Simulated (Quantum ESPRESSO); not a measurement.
Set up this calculation in Quantum ESPRESSO 7.5, as the native input.

```
Task                        : single point
Functional                  : LDA
Potentials or basis         : SSSP 1.3 efficiency PBE
Cutoff                      : 816 eV
Density cutoff              : 5987 eV
k mesh                      : 8 × 8 × 8
Occupations                 : fermi-dirac, width 0.05 eV
Spin                        : no spin polarisation
Hubbard terms               : Mo d U = 8 eV
Hubbard projectors          : ortho-atomic
Form of the LDA correlation : PZ81
Mixing beta                 : 0.3
Most SCF iterations         : 120
SCF threshold               : 4e-10 Ry
```

MoSe:

```
CELL_PARAMETERS angstrom
3.50023 0.00000 0.00000
0.00000 3.50023 0.00000
0.00000 0.00000 3.50023
ATOMIC_POSITIONS crystal
Mo 0.00000 0.00000 0.00000
Se 0.50000 0.50000 0.50000
```

The cell was built by a generator and needn't be a form met in nature.

One way to write it, as run:

pw.in

```
&CONTROL
  calculation = 'scf'
  prefix = 'pwscf'
  outdir = './tmp'
  pseudo_dir = './pseudo'
  tprnfor = .true.
  tstress = .true.
  disk_io = 'nowf'
/
&SYSTEM
  ibrav = 0
  nat = 2
  ntyp = 2
  ecutwfc = 60
  ecutrho = 440
  nbnd = 19
  input_dft = 'pz'
  occupations = 'smearing'
  smearing = 'fd'
  degauss = 0.00367493
/
&ELECTRONS
  conv_thr = 4d-10
  electron_maxstep = 120
  mixing_beta = 0.3
/
ATOMIC_SPECIES
Mo    95.9500 Mo_ONCV_PBE-1.0.oncvpsp.upf
Se    78.9710 Se_pbe_v1.uspp.F.UPF
CELL_PARAMETERS angstrom
   3.5002295900    0.0000000000    0.0000000000
   0.0000000000    3.5002295900    0.0000000000
   0.0000000000    0.0000000000    3.5002295900
ATOMIC_POSITIONS angstrom
Mo     0.0000000000    0.0000000000    0.0000000000
Se     1.7501147950    1.7501147950    1.7501147950
K_POINTS automatic
8 8 8 0 0 0
HUBBARD {ortho-atomic}
U Mo-4d 8.0
```

Potentials or basis: SSSP 1.3 efficiency PBE.

Run with:

```sh
$ OMP_NUM_THREADS=1 pw.x -in pw.in > pw.out
```

Results of the run:

The pressure is -29.7 GPa and the band gap on the k mesh is none (metal or under the smearing width).

Caveat: the potentials were made for another functional, which shifts forces and pressure; the pressure on the cell as given is tens of GPa; U without spin polarisation on a metal has little footing.

Wall time 33 s on 1 thread of Arm Neoverse V2 (shared host), peak memory 0.21 GiB.
